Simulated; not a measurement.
# A bilayer of two BH₂N sheets of the chair type: a line through a two-coordinate scan, part 2 of 2

One line of a two-coordinate grid on a bilayer of two BH₂N sheets of the chair type (8 atoms in the cell): distance between the facing planes of atoms is varied, at slide of the upper layer along the first surface vector, from H8 above H3 = 0.00 Å.

DFT PBE+D3(BJ), scalar-relativistic, plane waves, PAW.

## Step 5: The run at (0.00 Å, 2.52 Å)

File input.yaml:

```yaml
crystal:
  lattice:
    - [2.5834822261, 0.0, 0.0]
    - [-1.291741113, 2.237361238, 0.0]
    - [0.0, 0.0, 22.9959000448]
  atoms:
    - { symbol: B, position: [0.3333333333, 0.6666666667, 0.2631038436] }
    - { symbol: "N", position: [0.6666666667, 0.3333333333, 0.2406565868] }
    - { symbol: H, position: [0.3333333333, 0.6666666667, 0.3151844463] }
    - { symbol: H, position: [0.6666666667, 0.3333333333, 0.1956870569] }
    - { symbol: B, position: [0.0, 1.0, 0.4921859849] }
    - { symbol: "N", position: [0.3333333333, 0.6666666667, 0.4697387281] }
    - { symbol: H, position: [0.0, 1.0, 0.5442665875] }
    - { symbol: H, position: [0.3333333333, 0.6666666667, 0.4247691981] }
basis:
  ecutwfc: 420
kpoints:
  mp_grid: { grid: [12, 12, 1] }
hamiltonian:
  xc: pbe
  dispersion: d3bj
scf:
  occupations: { method: gaussian, width: 0.05 }
output:
  forces: true
  eigenvalues: true
efield:
  axis: 3
  dipole_correction: true
  ramp_width: 0.04
```

On the command line:

```sh
$ dft run input.yaml --threads 1 --pin off --max-ram 3072MiB --backend cpu --events-out ev --progress --plain --runs-dir out
```

Log (excerpt; [...] marks lines left out):

```text
[...]
SCF converged after 18 iterations
Free energy (F): -1148.119470 eV
[...]
E sigma→0 (E₀):  -1148.119120 eV
Entropy (-TS):   -0.000699 eV (-0.087 meV/atom)
Fermi energy:    -1.333427 eV
Dipole field:    D = -0.295747 V/Å  (p = -0.217245 e·Å, saw-weighted, corrected)
Work function:   Φ+ = 8.2679 eV   Φ− = 1.4666 eV
Levels:          The Fermi level and band energies are counted from a zero that moves with the ramp; work functions are not
Vacuum region:   at the solve's end the planar-averaged density reaches 2.76e-5 e/Å³ inside the ramp window [0.8065, 0.9335] (bound 1e-5 e/Å³)
[...]
--- Forces (eV/Å), atoms counted from 1 ---
  atom   1  B      0.00000000    -0.00000000    -0.10833245
  atom   2  N      0.00000000    -0.00000000     0.04515955
  atom   3  H      0.00000000     0.00000000     0.07977157
  atom   4  H      0.00000000    -0.00000000     0.02700865
  atom   5  B      0.00000000    -0.00000000     0.11912841
  atom   6  N      0.00000000    -0.00000000    -0.16630898
  atom   7  H     -0.00000000     0.00000000    -0.00506417
  atom   8  H      0.00000000    -0.00000000     0.00873779
[...]
--- Band table (eV; the first three rows and the last of 19) ---
  k-point 0: bands = ["-22.1002", "-18.8352", "-12.8443", "-9.5196", "-6.3902", "-4.5743", "-4.5743", "-2.9141", "-1.4481", "-1.3173", "-1.3173", "0.3096", "2.2839", "2.9937", "5.4150", "5.5264", "6.4039", "6.7329"]
[...]
```

Run time: 7.1 s. Hardware: 1 thread of Arm Neoverse V1, shared host; peak memory 0.31 GiB.

This gives work function 8.27 eV (top face), 1.47 eV (bottom face); dipole along +c -0.217 e·Å per cell.

Energy on the map's scale: −13.5 meV/Å².

## Step 6: Grid point (0.00 Å, 2.80 Å)

Changes to input.yaml since step 5:

```diff
@@ -10,6 +10,6 @@
     - { symbol: H, position: [0.6666666667, 0.3333333333, 0.1956870569] }
-    - { symbol: B, position: [0.0, 1.0, 0.4921859849] }
-    - { symbol: "N", position: [0.3333333333, 0.6666666667, 0.4697387281] }
-    - { symbol: H, position: [0.0, 1.0, 0.5442665875] }
-    - { symbol: H, position: [0.3333333333, 0.6666666667, 0.4247691981] }
+    - { symbol: B, position: [0.0, 1.0, 0.5043620684] }
+    - { symbol: "N", position: [0.3333333333, 0.6666666667, 0.4819148116] }
+    - { symbol: H, position: [0.0, 1.0, 0.5564426711] }
+    - { symbol: H, position: [0.3333333333, 0.6666666667, 0.4369452817] }
 basis:
```

On the command line:

```sh
$ dft run input.yaml --threads 1 --pin off --max-ram 3072MiB --backend cpu --events-out ev --progress --plain --runs-dir out
```

Log (excerpt; [...] marks lines left out):

```text
[...]
SCF converged after 13 iterations
Free energy (F): -1148.107379 eV
[...]
E sigma→0 (E₀):  -1148.107065 eV
Entropy (-TS):   -0.000628 eV (-0.078 meV/atom)
Fermi energy:    -1.322010 eV
Dipole field:    D = -0.297634 V/Å  (p = -0.218632 e·Å, saw-weighted, corrected)
Work function:   Φ+ = 8.2617 eV   Φ− = 1.4170 eV
Levels:          The Fermi level and band energies are counted from a zero that moves with the ramp; work functions are not
Vacuum region:   at the solve's end the planar-averaged density reaches 2.95e-5 e/Å³ inside the ramp window [0.8126, 0.9396] (bound 1e-5 e/Å³)
[...]
--- Forces (eV/Å), atoms counted from 1 ---
  atom   1  B      0.00000000    -0.00000000    -0.09321740
  atom   2  N      0.00000000    -0.00000000     0.03501945
  atom   3  H      0.00000000     0.00000000     0.07139592
  atom   4  H      0.00000000    -0.00000000     0.02836186
  atom   5  B      0.00000000    -0.00000000     0.11262202
  atom   6  N      0.00000000    -0.00000000    -0.15449157
  atom   7  H     -0.00000000     0.00000000    -0.00561345
  atom   8  H      0.00000000    -0.00000000     0.00593796
[...]
--- Band table (eV; the first three rows and the last of 19) ---
  k-point 0: bands = ["-22.0480", "-18.8304", "-12.7876", "-9.5118", "-6.3220", "-4.5207", "-4.5207", "-2.9226", "-1.4310", "-1.3114", "-1.3114", "0.3318", "2.2730", "2.8828", "5.4804", "5.5846", "6.3970", "6.7912"]
[...]
```

Wall time 6.2 s (1 thread of Arm Neoverse V1, shared host); peak memory 0.31 GiB.

Read from this run: work function 8.26 eV (top face), 1.42 eV (bottom face); dipole along +c -0.219 e·Å per cell.

Energy on the map's scale: −11.4 meV/Å².

## Step 7: Point (0.00 Å, 3.20 Å)

Changes to input.yaml since step 6:

```diff
@@ -10,6 +10,6 @@
     - { symbol: H, position: [0.6666666667, 0.3333333333, 0.1956870569] }
-    - { symbol: B, position: [0.0, 1.0, 0.5043620684] }
-    - { symbol: "N", position: [0.3333333333, 0.6666666667, 0.4819148116] }
-    - { symbol: H, position: [0.0, 1.0, 0.5564426711] }
-    - { symbol: H, position: [0.3333333333, 0.6666666667, 0.4369452817] }
+    - { symbol: B, position: [0.0, 1.0, 0.5217564735] }
+    - { symbol: "N", position: [0.3333333333, 0.6666666667, 0.4993092167] }
+    - { symbol: H, position: [0.0, 1.0, 0.5738370761] }
+    - { symbol: H, position: [0.3333333333, 0.6666666667, 0.4543396867] }
 basis:
```

On the command line:

```sh
$ dft run input.yaml --threads 1 --pin off --max-ram 3072MiB --backend cpu --events-out ev --progress --plain --runs-dir out
```

Log:

```text
Warning: RAYON_NUM_THREADS=1 ignored (pool sized by the plan → 1); use --threads N
[... 10 set-up lines as earlier in the session ...]
Crystal: 8 atoms, lattice volume = 132.921 Å³
Basis set: ecut = 420 eV, 2687 PW (Γ), exchange–correlation on 36×36×320 points (8 copies of the dense FFT grid, shifted against one another)
Bands: 18, of which v1, the nominal top of the filled ones, is band 10 counted from 1 (9 counted from 0)
[... 2 set-up lines as earlier in the session ...]
k-points: 19 of 144 (time reversal used)
[... 10 set-up lines as earlier in the session ...]
SCF iter   1: F=—  HF=-1148.103365 eV  |F-HF|=—  |Δ(HF+E_count)|=         —  Δρ=7.67e-3  dr2=3.61e-1  ethr=1.77e-3  p=-0.218 e·Å  D=-2.96e-1 V/Å  ΔV_dip=6.81 eV  dr2_dipole=1.89e-1  V_vac-E_F(+/−)=8.03/1.21 eV  ⟨swp⟩=6.5  Hψ=2145  notcnv=0  defer=15
efield: sawtooth ramp at fractional position 0.8648 (placed from the atoms, in the widest stretch of the axis that holds none; the zero of the levels goes with the place), width 0.0400; the density the first Hamiltonian is built on has a dipole p = -0.218 e·Å; the dipole correction subtracts the counter field D = -2.96e-1 V/Å, which shifts the + side's vacuum level by +6.81 eV against the − side's; the planar-averaged density in the ramp window peaks in size at 2.2e-4 e/Å³
preconditioner: auto → LDOS  [metal: Δε(μ)=0.019 eV  Ē_g=14.563 eV  σ=0.050 eV  W_gap=0.21  n_scr=14 (ndim 8)  ℏωp=14.4 eV  f_vac=0.533  D(μ)=1.77/eV (n_scr^D=10)  β→1.0]
SCF iter   2: F=—  HF=-1148.092694 eV  |F-HF|=—  |Δ(HF+E_count)|=   1.07e-2  Δρ=2.92e-3  dr2=1.37e-2  ethr=1.77e-3  p=-0.231 e·Å  D=-3.15e-1 V/Å  ΔV_dip=7.24 eV  dr2_dipole=3.94e-3  V_vac-E_F(+/−)=8.47/1.23 eV  ⟨swp⟩=2.2  Hψ=590  notcnv=0  defer=61
SCF iter   3: F=—  HF=-1148.093980 eV  |F-HF|=—  |Δ(HF+E_count)|=   1.29e-3  Δρ=1.64e-3  dr2=7.03e-3  ethr=6.83e-5  p=-0.217 e·Å  D=-2.95e-1 V/Å  ΔV_dip=6.78 eV  dr2_dipole=4.01e-4  V_vac-E_F(+/−)=8.07/1.28 eV  ⟨swp⟩=3.0  Hψ=598  notcnv=0  defer=61
SCF iter   4: F=—  HF=-1148.092332 eV  |F-HF|=—  |Δ(HF+E_count)|=   1.65e-3  Δρ=3.31e-4  dr2=7.80e-4  ethr=3.52e-5  p=-0.221 e·Å  D=-3.01e-1 V/Å  ΔV_dip=6.93 eV  dr2_dipole=2.29e-4  V_vac-E_F(+/−)=8.25/1.32 eV  ⟨swp⟩=2.7  Hψ=745  notcnv=0  defer=58
SCF iter   5: F=—  HF=-1148.092463 eV  |F-HF|=—  |Δ(HF+E_count)|=   1.31e-4  Δρ=1.66e-4  dr2=2.96e-4  ethr=3.90e-6  p=-0.221 e·Å  D=-3.00e-1 V/Å  ΔV_dip=6.90 eV  dr2_dipole=1.51e-4  V_vac-E_F(+/−)=8.24/1.33 eV  ⟨swp⟩=2.6  Hψ=506  notcnv=0  defer=58
SCF iter   6: F=—  HF=-1148.092502 eV  |F-HF|=—  |Δ(HF+E_count)|=   3.95e-5  Δρ=9.98e-5  dr2=1.77e-4  ethr=1.48e-6  p=-0.220 e·Å  D=-3.00e-1 V/Å  ΔV_dip=6.90 eV  dr2_dipole=9.44e-5  V_vac-E_F(+/−)=8.24/1.35 eV  ⟨swp⟩=2.7  Hψ=460  notcnv=0  defer=58
SCF iter   7: F=—  HF=-1148.092499 eV  |F-HF|=—  |Δ(HF+E_count)|=   3.67e-6  Δρ=7.06e-5  dr2=3.86e-5  ethr=8.85e-7  p=-0.220 e·Å  D=-3.00e-1 V/Å  ΔV_dip=6.89 eV  dr2_dipole=1.87e-5  V_vac-E_F(+/−)=8.25/1.35 eV  ⟨swp⟩=1.9  Hψ=358  notcnv=0  defer=58
SCF iter   8: F=—  HF=-1148.092477 eV  |F-HF|=—  |Δ(HF+E_count)|=   2.19e-5  Δρ=2.01e-5  dr2=1.53e-6  ethr=1.93e-7  p=-0.220 e·Å  D=-3.00e-1 V/Å  ΔV_dip=6.89 eV  dr2_dipole=1.05e-6  V_vac-E_F(+/−)=8.25/1.36 eV  ⟨swp⟩=1.4  Hψ=343  notcnv=0  defer=58
SCF iter   9: F=—  HF=-1148.092477 eV  |F-HF|=—  |Δ(HF+E_count)|=   2.09e-7  Δρ=9.09e-6  dr2=1.83e-6  ethr=7.64e-9  p=-0.220 e·Å  D=-3.00e-1 V/Å  ΔV_dip=6.89 eV  dr2_dipole=1.79e-6  V_vac-E_F(+/−)=8.25/1.36 eV  ⟨swp⟩=2.5  Hψ=459  notcnv=0  defer=58
SCF iter  10: F=—  HF=-1148.092477 eV  |F-HF|=—  |Δ(HF+E_count)|=   3.72e-8  Δρ=3.90e-6  dr2=1.50e-7  ethr=7.64e-9  p=-0.220 e·Å  D=-3.00e-1 V/Å  ΔV_dip=6.89 eV  dr2_dipole=1.58e-7  V_vac-E_F(+/−)=8.25/1.36 eV  ⟨swp⟩=1.1  Hψ=294  notcnv=0  defer=58
SCF iter  11: F=—  HF=-1148.092477 eV  |F-HF|=—  |Δ(HF+E_count)|=   2.73e-7  Δρ=3.73e-6  dr2=2.11e-7  ethr=5.00e-10  p=-0.220 e·Å  D=-2.99e-1 V/Å  ΔV_dip=6.89 eV  dr2_dipole=1.68e-7  V_vac-E_F(+/−)=8.25/1.36 eV  ⟨swp⟩=13.8  Hψ=2044  notcnv=0
SCF iter  12: F=—  HF=-1148.092477 eV  |F-HF|=—  |Δ(HF+E_count)|=   1.68e-8  Δρ=2.58e-6  dr2=1.22e-7  ethr=7.49e-10  p=-0.220 e·Å  D=-2.99e-1 V/Å  ΔV_dip=6.88 eV  dr2_dipole=9.28e-8  V_vac-E_F(+/−)=8.25/1.37 eV  ⟨swp⟩=1.4  Hψ=302  notcnv=0
SCF iter  13: F=-1148.092477 eV  HF=-1148.092477 eV  |F-HF|=3.03e-10  |Δ(HF+E_count)|=   7.37e-9  Δρ=4.88e-7  dr2=1.81e-9  ethr=5.00e-10  p=-0.220 e·Å  D=-2.99e-1 V/Å  ΔV_dip=6.88 eV  dr2_dipole=1.02e-9  V_vac-E_F(+/−)=8.25/1.37 eV  ⟨swp⟩=6.1  Hψ=1315  notcnv=0
WARN: efield: at this solve's end the planar-averaged density reaches 3.84e-5 e/Å³ inside the ramp window [0.8213, 0.9482] (bound 1e-5 e/Å³); by the running means of the window's planes the mean density over a ramp is at most 3.82e-5 e/Å³, which is held to the bound (the quickstart, § The vacuum guard, A window that rings); the window's nearer edge stands 5.69 Å from this solve's nearest atom along the axis. Its work functions, free energy, forces, stress, dipole, levels and responses can be off, and this figure does not tell by how much. A short vacuum, a low `basis.ecutwfc` or `basis.ecutrho_ratio` and negative occupations (`scf.occupations.method`) can put density there. See the manual's quickstart, § The vacuum guard
SCF 1 converged in 13 iterations: F = -1148.092477 eV  dr2 = 1.81e-9
SCF converged after 13 iterations
Free energy (F): -1148.092477 eV
Harris-Foulkes:  -1148.092477 eV  (|F-HF|=3.03e-10)
Internal energy: -1148.091955 eV  (E = F + TS)
E sigma→0 (E₀):  -1148.092216 eV
Entropy (-TS):   -0.000522 eV (-0.065 meV/atom)
Fermi energy:    -1.308682 eV
Dipole field:    D = -0.299263 V/Å  (p = -0.219828 e·Å, saw-weighted, corrected)
Work function:   Φ+ = 8.2490 eV   Φ− = 1.3668 eV
Levels:          The Fermi level and band energies are counted from a zero that moves with the ramp; work functions are not
Vacuum region:   at the solve's end the planar-averaged density reaches 3.84e-5 e/Å³ inside the ramp window [0.8213, 0.9482] (bound 1e-5 e/Å³); by the running means of the window's planes the mean density over a ramp is at most 3.82e-5 e/Å³, which is held to the bound (the quickstart, § The vacuum guard, A window that rings)
--- Per-component energies (eV) ---
  E_band       = -180.618164
  E_kinetic    = 422.761825
  E_local      = -8286.527944  (includes V_loc(G=0)·N_el)
  E_nonlocal   = 120.641243
  E_hartree    = 3943.680305
  E_xc         = -221.378701
  E_vxc        = -276.645037  (∫ρ·V_xc dr)
  E_paw        = -415.054806  (= ΣΔE_a)
  E_vpaw       = -47.571791  (= ΣTr[D̂ρ^β])
  E_aug_tail   = -0.005190  (compensation charges beyond the density's cutoff)
  E_efield     = 0.032893  (sawtooth field / dipole correction)
  E_vefield    = -0.634666  (∫n·V_field dr)
  E_ewald      = 3288.337807
  E_disp       = -0.579388  (pairwise vdW)
  E_smearing   = -0.000522  (= −TS)
  E_closure    = 0.000000  (closes the sum)
  Σ components = -1148.092477   (vs F -1148.092477, Δ=0.00e0)
--- Forces (eV/Å), atoms counted from 1 ---
  atom   1  B      0.00000000    -0.00000000    -0.07999191
  atom   2  N      0.00000000     0.00000000     0.02598759
  atom   3  H     -0.00000000     0.00000000     0.05876388
  atom   4  H      0.00000000     0.00000000     0.02797369
  atom   5  B      0.00000000    -0.00000000     0.10455529
  atom   6  N      0.00000000    -0.00000000    -0.13810786
  atom   7  H     -0.00000000     0.00000000    -0.00585182
  atom   8  H      0.00000000    -0.00000000     0.00681444
  max |Σ_I F_I| component: 1.43e-4 eV/Å
--- Band table (eV; the first three rows and the last of 19) ---
  k-point 0: bands = ["-21.9879", "-18.8250", "-12.7235", "-9.5069", "-6.2449", "-4.4592", "-4.4592", "-2.9284", "-1.4061", "-1.3041", "-1.3041", "0.3821", "2.1880", "2.8842", "5.4114", "5.7663", "6.4020", "6.8577"]
  k-point 1: bands = ["-21.8601", "-18.6972", "-12.6010", "-9.3853", "-6.1587", "-5.0755", "-4.6686", "-2.8440", "-1.9182", "-1.5127", "-1.2344", "0.5718", "2.3415", "3.0357", "5.6677", "5.9358", "6.5669", "6.9105"]
  k-point 2: bands = ["-21.4862", "-18.3237", "-12.2504", "-9.0375", "-6.6271", "-5.8534", "-5.1865", "-3.4587", "-2.5501", "-2.0288", "-0.7291", "1.1390", "2.7635", "3.5007", "5.6144", "6.4566", "7.0135", "7.2609"]
  k-point 18: bands = ["-18.7661", "-15.6084", "-10.9760", "-10.3773", "-9.5350", "-7.8034", "-7.2085", "-6.3579", "-5.0086", "-1.7035", "4.3920", "5.1465", "6.6141", "7.6129", "7.7899", "8.2486", "8.8687", "9.5353"]
```

Run time: 6.3 s. Hardware: 1 thread of Arm Neoverse V1, shared host; peak memory 0.31 GiB.

From the log: work function 8.25 eV (top face), 1.37 eV (bottom face); dipole along +c -0.220 e·Å per cell.

That is −8.8 meV/Å² from the zero.

## Step 8: The run at (0.00 Å, 3.80 Å)

Changes to input.yaml since step 7:

```diff
@@ -10,6 +10,6 @@
     - { symbol: H, position: [0.6666666667, 0.3333333333, 0.1956870569] }
-    - { symbol: B, position: [0.0, 1.0, 0.5217564735] }
-    - { symbol: "N", position: [0.3333333333, 0.6666666667, 0.4993092167] }
-    - { symbol: H, position: [0.0, 1.0, 0.5738370761] }
-    - { symbol: H, position: [0.3333333333, 0.6666666667, 0.4543396867] }
+    - { symbol: B, position: [0.0, 1.0, 0.5478480811] }
+    - { symbol: "N", position: [0.3333333333, 0.6666666667, 0.5254008243] }
+    - { symbol: H, position: [0.0, 1.0, 0.5999286837] }
+    - { symbol: H, position: [0.3333333333, 0.6666666667, 0.4804312943] }
 basis:
```

On the command line:

```sh
$ dft run input.yaml --threads 1 --pin off --max-ram 3072MiB --backend cpu --events-out ev --progress --plain --runs-dir out
```

Log (excerpt; [...] marks lines left out):

```text
[...]
SCF converged after 15 iterations
Free energy (F): -1148.076761 eV
[...]
E sigma→0 (E₀):  -1148.076537 eV
Entropy (-TS):   -0.000447 eV (-0.056 meV/atom)
Fermi energy:    -1.304144 eV
Dipole field:    D = -0.300830 V/Å  (p = -0.220980 e·Å, saw-weighted, corrected)
Work function:   Φ+ = 8.2424 eV   Φ− = 1.3241 eV
Levels:          The Fermi level and band energies are counted from a zero that moves with the ramp; work functions are not
Vacuum region:   at the solve's end the planar-averaged density reaches 4.46e-5 e/Å³ inside the ramp window [0.8343, 0.9613] (bound 1e-5 e/Å³)
[...]
--- Forces (eV/Å), atoms counted from 1 ---
  atom   1  B      0.00000000    -0.00000000    -0.06893297
  atom   2  N      0.00000000     0.00000000     0.01877740
  atom   3  H     -0.00000000     0.00000000     0.04468306
  atom   4  H      0.00000000     0.00000000     0.02595925
  atom   5  B      0.00000000    -0.00000000     0.09451128
  atom   6  N      0.00000000    -0.00000000    -0.11900777
  atom   7  H     -0.00000000     0.00000000    -0.00580579
  atom   8  H      0.00000000    -0.00000000     0.00997848
[...]
--- Band table (eV; the first three rows and the last of 19) ---
  k-point 0: bands = ["-21.9136", "-18.8292", "-12.6457", "-9.5140", "-6.1548", "-4.3836", "-4.3836", "-2.9413", "-1.3634", "-1.3060", "-1.3060", "0.4857", "2.0292", "3.0624", "5.1155", "5.9102", "6.5213", "6.6553"]
[...]
```

It took 7.1 s on 1 thread of Arm Neoverse V1, shared host; peak memory 0.31 GiB.

Read from this run: work function 8.24 eV (top face), 1.32 eV (bottom face); dipole along +c -0.221 e·Å per cell.

Energy on the map's scale: −6.1 meV/Å².

## Step 9: Results

The summary covers parts 1 to 2.

| distance between the facing planes of atoms (Å) | step | energy (meV/Å²) | slope (meV/Å² per Å) | binding energy against the separate layers (meV/Å²) |
| --- | --- | --- | --- | --- |
| 2.00 | 3 | −15.9 | −2.5 | −15.9 |
| 2.27 | 4 | −15.2 | 5.7 | −15.2 |
| 2.52 | 5 | −13.5 | 7.5 | −13.5 |
| 2.80 | 6 | −11.4 | 7.2 | −11.4 |
| 3.20 | 7 | −8.8 | 5.6 | −8.8 |
| 3.80 | 8 | −6.1 | 3.5 | −6.1 |

Energies count from the two layers apart. Slopes come from the forces (and the stress, where the cell changes), not from differences of energies.

In words: The lowest point computed is at the end of the line, 2.00 Å, but the slope there points inward, so the minimum lies between it and the next point. The highest point computed, at 3.80 Å, lies 9.8 meV/Å² above the lowest. This is one cut through a surface in two coordinates; the map's lowest point lies off it. The final runs have no spin polarisation, so no magnetic state was tried and one may lie lower.
